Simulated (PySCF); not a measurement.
# C₇H₈O₂: magnetic properties

What do calculations give for the magnetic properties of C₇H₈O₂ (`CCC(=O)C(=O)C1=CC1`)?

Programs: PySCF 2.14.0, with routines of our own; each step states its level. All values are computed. Atoms count from 0.

## Step 1: The starting structure

17 atoms, charge 0, multiplicity 1; geometry from: GFN2-xTB.

## Step 2: Magnetic properties: GIAO PBE0/pcSseg-1

Job settings and geometry (Å):

```
{"job": {"kind": "mag", "xc": "PBE0", "basis": "pcSseg-1", "isotopologues": 0}, "charge": 0, "multiplicity": 1}
C     -3.018171    -0.563968    -0.152179
C     -1.892043     0.440624     0.038708
C     -0.535064    -0.202124     0.043195
O     -0.324153    -1.381400    -0.088196
C      0.619178     0.805685     0.237111
O      0.406884     1.994832     0.366200
C      1.919219     0.198511     0.247288
C      2.656939    -0.884508     0.163865
C      3.408994     0.389490     0.365313
H     -3.980590    -0.059451    -0.149916
H     -2.898738    -1.089931    -1.096113
H     -3.005371    -1.300987     0.646880
H     -1.896280     1.195356    -0.752840
H     -2.002485     0.984857     0.980962
H      2.731316    -1.937517     0.041991
H      3.958926     0.819488    -0.463032
H      3.844442     0.603072     1.333969
```

Level: GIAO PBE0/pcSseg-1 magnetisability, rotational g tensor and spin-rotation constants, non-relativistic, gas phase.

On the command line:

```
OMP_NUM_THREADS=1 python excited_run.py task.json out
```

This one command runs all jobs of the session in turn.

The log of the run:

```text
coarse grid: 14736 points
cycle   1  E = -421.0660347883  dE =  1.617e+00  |g| = 1.072e+00  |ddm| = 3.887e+00
cycle   2  E = -420.2779271630  dE =  7.881e-01  |g| = 2.306e+00  |ddm| = 3.309e+00
cycle   3  E = -421.2908183905  dE = -1.013e+00  |g| = 1.576e-01  |ddm| = 2.513e+00
cycle   4  E = -421.2950941230  dE = -4.276e-03  |g| = 1.002e-01  |ddm| = 2.299e-01
cycle   5  E = -421.2969594191  dE = -1.865e-03  |g| = 4.188e-02  |ddm| = 1.131e-01
cycle   6  E = -421.2972754492  dE = -3.160e-04  |g| = 1.108e-02  |ddm| = 4.036e-02
cycle   7  E = -421.2972975285  dE = -2.208e-05  |g| = 3.778e-03  |ddm| = 1.269e-02
cycle   8  E = -421.2973000856  dE = -2.557e-06  |g| = 1.692e-03  |ddm| = 4.775e-03
final grid: 143848 points
cycle   9  E = -421.3724491474  dE = -5.061e-06  |g| = 1.690e-02  |ddm| = 3.626e-02
cycle  10  E = -421.3722802584  dE =  1.689e-04  |g| = 3.393e-02  |ddm| = 4.362e-02
cycle  11  E = -421.3725054980  dE = -2.252e-04  |g| = 3.084e-03  |ddm| = 3.070e-02
cycle  12  E = -421.3725074773  dE = -1.979e-06  |g| = 5.790e-04  |ddm| = 2.613e-03
cycle  13  E = -421.3725075285  dE = -5.121e-08  |g| = 2.573e-04  |ddm| = 6.921e-04
cycle  14  E = -421.3725075408  dE = -1.226e-08  |g| = 6.627e-05  |ddm| = 2.822e-04
cycle  15  E = -421.3725075417  dE = -9.409e-10  |g| = 2.524e-05  |ddm| = 9.934e-05
converged SCF energy = -421.3725075417

Magnetisability tensor (1e-30 J/T^2)
     -966.76      -76.83       27.54
      -76.83     -701.48       97.91
       27.54       97.91    -1537.33
isotropic -1068.52   principal values   -1550.91   -982.74   -671.92
isotropic susceptibility -64.348 1e-6 cm^3/mol

Inertial axes            a          b          c
rot. const./GHz      3.7902     0.9874     0.7951
chi total           -58.743    -40.903    -93.398
chi diamagnetic    -411.935  -1354.095  -1635.577
chi paramagnetic    353.192   1313.192   1542.179
quadrupole/D A        9.017    -10.717      1.701
g nuclear            0.5595     0.5882     0.5760
g electronic        -0.6289    -0.6092    -0.5760
g total             -0.0694    -0.0209     0.0000

Spin-rotation constants (kHz, H = +C I.J)
atom  isotope        aa         bb         cc
  9     1H       -0.033     -0.080     -0.088
 10     1H       -0.374     -0.069     -0.022
 11     1H       -0.374     -0.069     -0.023
 12     1H       -0.362     -0.058     -0.015
 13     1H       -0.362     -0.058     -0.015
 14     1H       -0.391      0.127     -0.090
 15     1H       -0.218     -0.099     -0.032
 16     1H       -0.218     -0.099     -0.032
  0    13C*       0.508      0.121      0.098
  1    13C*       0.588      0.197      0.118
  2    13C*       2.145      0.471      0.197
  3    17O*      -2.561     -1.066     -0.008
  4    13C*       2.097      0.367      0.188
  5    17O*      -2.492     -1.023     -0.004
  6    13C*       1.966      0.263      0.081
  7    13C*       1.653      0.457      0.085
  8    13C*       0.768      0.159      0.011
* in the singly substituted isotopologue
```

It took 33 s on 1 thread of Arm Neoverse V2, shared host; peak memory 0.84 GiB.

In short:

| quantity | value |
| --- | --- |
| magnetisability | -1069·10⁻³⁰ J/T² |
| molar susceptibility | -64.3·10⁻⁶ cm³/mol |
| rotational g (a, b, c) | -0.0694, -0.0209, 0.0000 |

The fields below are evaluated on a grid from the run's orbitals.

Frontier orbitals at PBE0/pcSseg-1, with the share of their density that lies nearest to each atom:

| orbital | energy (eV) | lies on |
| --- | --- | --- |
| HOMO | -7.16 | O3, O5 about 30 % each; C1, C2, C4 about 8 % each |
| LUMO | -2.91 | O5 23 %; C4 23 %; C7 17 % |

ELF in a plane through or near 11 of the atoms.

Ten even steps from '0' (0.00) to '9' (1.00):
```
0000000000000000000000000000
0000000000000000000000000000
0000000000000000000000000000
0000000576000000000000000000
0000002999300122100000000000
0000003999501778620000000000
0000003999403989820121000000
0000136653501847602563100000
0000158826820477303425531000
0000155755451511758368995000
0000262282294986925869998000
0000155697775464522529995000
0000023564245520366303760000
0000000110275670033100000000
0000000000697792000000000000
0000000000578761000000000000
0000000000134320000000000000
0000000000000000000000000000
0000000000000000000000000000
0000000000000000000000000000
```
The map spans 13.2 Å across and 9.4 Å up, centred on the molecule. Atoms in the plane (x, y in Å): C0 (3.1, 0.4), C1 (1.9, -0.6), C2 (0.5, 0.2), O3 (0.4, 1.4), C4 (-0.7, -0.8), O5 (-0.5, -2.0), C6 (-1.9, -0.1), C7 (-2.6, 1.0), C8 (-3.4, -0.2), H9 (4.0, -0.2), H14 (-2.6, 2.1).

log10 of the density (e/Å³) in the same plane.

Values, 10 rows by 14 columns:
```
-4.0 -4.0 -4.0 -4.0 -4.0 -4.0 -4.0 -4.0 -4.0 -4.0 -4.0 -4.0 -4.0 -4.0
-4.0 -4.0 -4.0 -3.4 -2.8 -3.3 -4.0 -3.7 -4.0 -4.0 -4.0 -4.0 -4.0 -4.0
-4.0 -4.0 -3.6 -2.0 -1.0 -1.8 -2.3 -1.5 -1.8 -2.8 -2.8 -3.2 -4.0 -4.0
-4.0 -3.8 -2.5 -1.1  0.3 -0.8 -1.0  0.6 -0.3 -1.4 -1.1 -1.9 -3.1 -4.0
-4.0 -2.8 -1.6 -0.3  0.6 -0.1 -1.0  0.4 -0.3 -0.4  0.5 -0.7 -2.1 -3.9
-4.0 -2.5 -1.0  0.7  0.2  0.6  0.2  0.2  0.2  0.3  0.0  0.1 -1.7 -3.7
-4.0 -2.8 -1.6 -0.6 -0.7 -0.5  0.4 -0.4 -0.4 -0.1 -1.2 -1.4 -2.5 -4.0
-4.0 -3.8 -2.9 -2.3 -2.2 -0.8  0.8 -0.1 -1.6 -1.6 -2.3 -3.2 -4.0 -4.0
-4.0 -4.0 -4.0 -4.0 -3.8 -1.9 -1.2 -1.5 -2.9 -3.3 -3.8 -4.0 -4.0 -4.0
-4.0 -4.0 -4.0 -4.0 -4.0 -4.0 -3.7 -4.0 -4.0 -4.0 -4.0 -4.0 -4.0 -4.0
```
The map spans 13.2 Å across and 9.4 Å up, centred on the molecule. Atoms in the plane (x, y in Å): C0 (3.1, 0.4), C1 (1.9, -0.6), C2 (0.5, 0.2), O3 (0.4, 1.4), C4 (-0.7, -0.8), O5 (-0.5, -2.0), C6 (-1.9, -0.1), C7 (-2.6, 1.0), C8 (-3.4, -0.2), H9 (4.0, -0.2), H14 (-2.6, 2.1).

On the surface of density 0.002 e/bohr³ the electrostatic potential runs from -1.41 V near O5 to 1.25 V near H14.

## Step 3: Magnetic properties: common gauge origin LDA/3-21G

The job, as its differences from that of step 2:

```diff
@@ -1,2 +1,2 @@
-{"job": {"kind": "mag", "xc": "PBE0", "basis": "pcSseg-1", "isotopologues": 0}, "charge": 0, "multiplicity": 1}
+{"job": {"kind": "mag", "xc": "LDA", "basis": "3-21G", "gauge": [0, 0, 0], "scf": {"aux": "def2-qzvpp-jkfit"}}, "charge": 0, "multiplicity": 1}
 C     -3.018171    -0.563968    -0.152179
```

Method: common gauge origin LDA/3-21G magnetisability, rotational g tensor and spin-rotation constants, non-relativistic, gas phase.

The log of the run:

```text
final grid: 143848 points
cycle   1  E = -415.7535908855  dE =  1.238e+00  |g| = 1.129e+00  |ddm| = 4.617e+00
cycle   2  E = -412.7437126063  dE =  3.010e+00  |g| = 3.544e+00  |ddm| = 5.532e+00
cycle   3  E = -415.8012687765  dE = -3.058e+00  |g| = 7.938e-01  |ddm| = 4.889e+00
cycle   4  E = -415.9749208567  dE = -1.737e-01  |g| = 4.006e-01  |ddm| = 1.533e+00
cycle   5  E = -415.9717818878  dE =  3.139e-03  |g| = 4.408e-01  |ddm| = 9.392e-01
cycle   6  E = -416.0175475571  dE = -4.577e-02  |g| = 5.764e-02  |ddm| = 4.907e-01
cycle   7  E = -416.0178769658  dE = -3.294e-04  |g| = 4.247e-02  |ddm| = 1.103e-01
cycle   8  E = -416.0182889708  dE = -4.120e-04  |g| = 1.124e-02  |ddm| = 5.370e-02
cycle   9  E = -416.0183178123  dE = -2.884e-05  |g| = 2.670e-03  |ddm| = 1.533e-02
cycle  10  E = -416.0183195965  dE = -1.784e-06  |g| = 9.414e-04  |ddm| = 4.079e-03
cycle  11  E = -416.0183198273  dE = -2.308e-07  |g| = 1.657e-04  |ddm| = 1.188e-03
cycle  12  E = -416.0183198328  dE = -5.551e-09  |g| = 7.462e-05  |ddm| = 3.103e-04
cycle  13  E = -416.0183198346  dE = -1.800e-09  |g| = 5.653e-06  |ddm| = 1.229e-04
cycle  14  E = -416.0183198346  dE =  4.547e-13  |g| = 7.076e-06  |ddm| = 1.436e-05
converged SCF energy = -416.0183198346

Magnetisability tensor (1e-30 J/T^2)
    -4372.22      498.82      703.01
      498.82   -11273.73      433.68
      703.01      433.68   -14519.86
isotropic -10055.27   principal values  -14616.19 -11265.77  -4283.86
isotropic susceptibility -605.543 1e-6 cm^3/mol

Inertial axes            a          b          c
rot. const./GHz      3.7902     0.9874     0.7951
chi total          -258.004   -678.416   -880.208
chi diamagnetic    -409.907  -1353.080  -1633.116
chi paramagnetic    151.903    674.664    752.908
quadrupole/D A        8.688     -9.325      0.637
g nuclear            0.5595     0.5882     0.5760
g electronic        -0.2705    -0.3130    -0.2812
g total              0.2891     0.2752     0.2948

Spin-rotation constants (kHz, H = +C I.J)
atom  isotope        aa         bb         cc
  9     1H       -0.406      0.837      0.543
 10     1H       -0.314      0.003      0.019
 11     1H       -0.310      0.002      0.017
 12     1H       -0.458     -0.247     -0.202
 13     1H       -0.457     -0.248     -0.203
 14     1H        1.078     -0.028      0.042
 15     1H       -0.480      0.467      0.351
 16     1H       -0.477      0.466      0.350
  0    13C*       0.182      0.091      0.051
  1    13C*       0.120      0.053     -0.045
  2    13C*       1.309      0.204     -0.083
  3    17O*      -2.497     -0.871      0.001
  4    13C*       1.281      0.107     -0.110
  5    17O*      -2.696     -0.876      0.001
  6    13C*       1.165      0.053     -0.178
  7    13C*       1.271      0.301     -0.001
  8    13C*       0.386      0.184      0.029
* in the singly substituted isotopologue
```

Run time: 6.9 s. Hardware: 1 thread of Arm Neoverse V2, shared host; peak memory 0.36 GiB.

It converged, yet the result is unsound: a common gauge origin replaces GIAOs, so the magnetic properties depend on where the origin lies.

## Step 4: Magnetic properties: GIAO KT1/pcseg-1

The job, as its differences from that of step 3:

```diff
@@ -1,4 +1,4 @@
-{"job": {"kind": "mag", "xc": "LDA", "basis": "3-21G", "gauge": [0, 0, 0], "scf": {"aux": "def2-qzvpp-jkfit"}}, "charge": 0, "multiplicity": 1}
+{"job": {"kind": "mag", "xc": "KT1", "basis": "pcseg-1", "scf": {"max_cycle": 96}}, "charge": 0, "multiplicity": 1}
 C     -3.018171    -0.563968    -0.152179
-C     -1.892043     0.440624     0.038708
+C     -2.117269     0.239706     0.000531
 C     -0.535064    -0.202124     0.043195
```

Level: GIAO KT1/pcseg-1 magnetisability, rotational g tensor and spin-rotation constants, non-relativistic, gas phase.

The log of the run:

```text
final grid: 143848 points
cycle   1  E = -426.6682353779  dE =  1.694e+00  |g| = 1.116e+00  |ddm| = 4.540e+00
cycle   2  E = -423.9773630854  dE =  2.691e+00  |g| = 3.334e+00  |ddm| = 5.568e+00
cycle   3  E = -426.7872586043  dE = -2.810e+00  |g| = 6.851e-01  |ddm| = 4.944e+00
cycle   4  E = -426.9138522937  dE = -1.266e-01  |g| = 2.724e-01  |ddm| = 1.402e+00
cycle   5  E = -426.9096417182  dE =  4.211e-03  |g| = 2.990e-01  |ddm| = 7.628e-01
cycle   6  E = -426.9330559823  dE = -2.341e-02  |g| = 8.070e-02  |ddm| = 4.596e-01
cycle   7  E = -426.9344682357  dE = -1.412e-03  |g| = 3.216e-02  |ddm| = 1.247e-01
cycle   8  E = -426.9346784052  dE = -2.102e-04  |g| = 1.194e-02  |ddm| = 4.836e-02
cycle   9  E = -426.9347108821  dE = -3.248e-05  |g| = 2.870e-03  |ddm| = 1.708e-02
cycle  10  E = -426.9347122410  dE = -1.359e-06  |g| = 1.626e-03  |ddm| = 4.922e-03
cycle  11  E = -426.9347129765  dE = -7.355e-07  |g| = 2.086e-04  |ddm| = 2.323e-03
cycle  12  E = -426.9347129845  dE = -8.048e-09  |g| = 1.057e-04  |ddm| = 3.734e-04
cycle  13  E = -426.9347129877  dE = -3.151e-09  |g| = 9.086e-06  |ddm| = 1.899e-04
cycle  14  E = -426.9347129877  dE = -1.592e-12  |g| = 9.038e-06  |ddm| = 2.755e-05
converged SCF energy = -426.9347129877

Magnetisability tensor (1e-30 J/T^2)
     -918.57     -111.61       20.38
     -111.61     -677.53       87.32
       20.38       87.32    -1445.17
isotropic -1013.76   principal values   -1457.03   -957.20   -627.05
isotropic susceptibility -61.050 1e-6 cm^3/mol

Inertial axes            a          b          c
rot. const./GHz      3.8483     0.9626     0.7813
chi total           -56.344    -39.062    -87.744
chi diamagnetic    -409.907  -1381.843  -1658.154
chi paramagnetic    353.562   1342.781   1570.410
quadrupole/D A       11.627    -11.243     -0.384
g nuclear            0.5604     0.5858     0.5746
g electronic        -0.6392    -0.6072    -0.5764
g total             -0.0788    -0.0214    -0.0019

Spin-rotation constants (kHz, H = +C I.J)
atom  isotope        aa         bb         cc
  9     1H        0.024     -0.078     -0.082
 10     1H       -0.377     -0.059     -0.022
 11     1H       -0.378     -0.059     -0.022
 12     1H       -0.247     -0.026     -0.019
 13     1H       -0.247     -0.027     -0.019
 14     1H       -0.396      0.120     -0.091
 15     1H       -0.226     -0.099     -0.032
 16     1H       -0.226     -0.099     -0.032
  0    13C*       0.482      0.103      0.071
  1    13C*       0.668      0.231      0.109
  2    13C*       2.022      0.449      0.194
  3    17O*      -2.307     -0.940     -0.011
  4    13C*       1.918      0.306      0.185
  5    17O*      -2.217     -0.854     -0.006
  6    13C*       1.770      0.248      0.072
  7    13C*       1.500      0.409      0.075
  8    13C*       0.722      0.139      0.009
* in the singly substituted isotopologue
```

It took 32 s on 1 thread of Arm Neoverse V2, shared host; peak memory 0.64 GiB.

The run ended normally, but its values are not to be used for the molecule: one atom of the first bond was moved so that the bond is 0.8 times as long.

## Step 5: Outcome

| quantity | value |
| --- | --- |
| magnetisability (step 2, GIAO PBE0/pcSseg-1) | -1069·10⁻³⁰ J/T² |
| molar susceptibility (step 2, GIAO PBE0/pcSseg-1) | -64.3·10⁻⁶ cm³/mol |
| rotational g (a, b, c) (step 2, GIAO PBE0/pcSseg-1) | -0.0694, -0.0209, 0.0000 |
| surface potential, least and greatest | -1.41 V and 1.25 V |
| runs | 0 failed, 2 ended on unsound input |

By nearest atom (PBE0/pcSseg-1), the HOMO sits on O3, O5 about 30 % each; C1, C2, C4 about 8 % each and the LUMO on O5 23 %; C4 23 %. Vibrational averaging and real surroundings are missing from these values.
